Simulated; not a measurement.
Consider vertical energies of changing the electron count of CH3Cl2OSb, SMILES C[O][Sb]([Cl])[Cl] (unnamed code's Python interface).

`ch3cl2osb.xyz`
```text
8

C    -0.91700   -0.91310   -0.13890
O     0.07360   -0.15440   -0.75050
Sb    1.34510    0.37110    0.71360
Cl    0.37270    2.50800    1.01920
Cl    2.92030    1.28960   -0.88510
H    -1.69130   -1.15130   -0.93570
H    -0.55130   -1.78850    0.33690
H    -1.45990   -0.21850    0.58480
```

The script, `ch3cl2osb.py`:
```python
import dft as az


def energy_of(molecule, charge=0, unpaired=0):
    calc = (
        molecule.calculation()
        .basis(gaussian="def2-SVPD")
        .functional("hf")
    )
    if charge:
        calc = calc.charge(charge)
    if unpaired:
        calc = calc.spin("collinear", total=unpaired)
    report = calc.run().report
    if report["published_state_doubts"]:
        print("  doubts:", report["published_state_doubts"])
    return report["free_energy_ev"]

mol = az.Crystal.molecule_from_extxyz("ch3cl2osb.xyz")

parent = energy_of(mol, 0, 0)
cation = energy_of(mol, 1, 1)
print(f"E(N)   = {parent:.5f} eV")
print(f"E(N-1) = {cation:.5f} eV  (1 unpaired)")
print(f"vertical ionisation energy {cation - parent:.3f} eV")
anion = energy_of(mol, -1, 1)
print(f"E(N+1) = {anion:.5f} eV  (1 unpaired)")
print(f"vertical electron affinity {parent - anion:.3f} eV" + ("" if anion < parent else " (unbound in this basis)"))
print(f"fundamental gap IP - EA = {cation + anion - 2 * parent:.3f} eV")
```

What does it cost to change the electron count at this fixed geometry?

At this unrelaxed geometry removing an electron costs 9.26 eV and adding one releases 0.15 eV.

The run itself:

Running `python ch3cl2osb.py` prints:
```text
E(N)   = -34624.63287 eV
E(N-1) = -34615.37106 eV  (1 unpaired)
vertical ionisation energy 9.262 eV
E(N+1) = -34624.78175 eV  (1 unpaired)
vertical electron affinity 0.149 eV
fundamental gap IP - EA = 9.113 eV
```

Caveats:
- Total energies depend on the basis set; only differences at equal settings carry meaning.
- The geometry is a force-field or estimated start, not a minimum of this method, and the basis set is short of its limit. All parts are taken at fixed geometry, without zero-point energy. At an unrelaxed start these energies can be a whole eV from those at the minimum, and a small affinity can change sign.
- def2 sets replace the cores of elements past krypton by effective core potentials.
- Hartree-Fock leaves correlation out, so bond, atomisation and ionisation energies come out well too low.
- Finished in 89 s on 1 thread of Arm Neoverse V2, with other jobs on the host, peak memory 0.66 GiB.

(Lines on the test bed's own set-up are left out of the output.)
